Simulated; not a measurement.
# LiO2: the cost of one run

Computed with an electronic-structure code (DFT LDA, scalar-relativistic, plane waves, PAW, unless a step's input says otherwise).

### Step 1. The starting structure

Symmetry: Fm-3m, No. 225, cubic system. Conventional cell: a = 4.471 Å, b = 4.471 Å, c = 4.471 Å, α = 90.00°, β = 90.00°, γ = 90.00°. Around Li (site symmetry m-3m) lie 8 O at 1.94 Å. O (site symmetry -43m) has 4 Li at 1.94 Å as nearest neighbours.

Coordinates:

```cif
data_structure
_symmetry_space_group_name_H-M 'Fm-3m'
_symmetry_Int_Tables_number 225
_cell_length_a 4.4711
_cell_length_b 4.4711
_cell_length_c 4.4711
_cell_angle_alpha 90.000
_cell_angle_beta 90.000
_cell_angle_gamma 90.000
_cell_volume 89.38
loop_
_atom_site_label
_atom_site_type_symbol
_atom_site_symmetry_multiplicity
_atom_site_Wyckoff_symbol
_atom_site_fract_x
_atom_site_fract_y
_atom_site_fract_z
_atom_site_occupancy
Li1 Li 4 a 0.00000 0.00000 0.00000 1
O1 O 8 c 0.25000 0.75000 0.75000 1
```

This cell was relaxed beforehand with the same method: volume 7.45 Å³/atom, gap on the mesh none (metal).

### Step 2. Plan of the line

The energy is mapped over volume and the cell's shape.

The axes are (1) volume per atom: 11 values from 6.554 to 8.342 Å³; (2) c/a of the conventional cell: 11 values from 0.834 to 1.200.

Nothing else is relaxed (symmetry fixes all fractional coordinates). Energies count from the relaxed crystal. Points are written as (first, second).

### Step 3. Point (6.912 Å³, 1.200)

Input file input.yaml:

```yaml
crystal:
  lattice:
    - [0.0, 2.0521991835, 2.4618181405]
    - [2.0521991835, 0.0, 2.4618181405]
    - [2.0521991835, 2.0521991835, 0.0]
  atoms:
    - { symbol: Li, position: [0.0, 0.0, 0.0] }
    - { symbol: O, position: [0.25, 0.25, 0.25] }
    - { symbol: O, position: [0.75, 0.75, 0.75] }
basis:
  ecutwfc: 520.0
kpoints:
  mp_grid: { grid: [16, 16, 16] }
hamiltonian:
  xc: lda
scf:
  occupations: { method: gaussian, width: 0.15 }
output:
  forces: true
  stress: true
  eigenvalues: true
```

Run with:

```console
> dft run input.yaml --threads 1 --pin off --max-ram 2048MiB --backend cpu --events-out ev --progress --plain --runs-dir out
```

Q: Estimate wall time and peak memory on 1 thread of AMD EPYC 9R45 (Zen 5), shared host.

About 1.9 s, with a peak of 0.44 GiB.
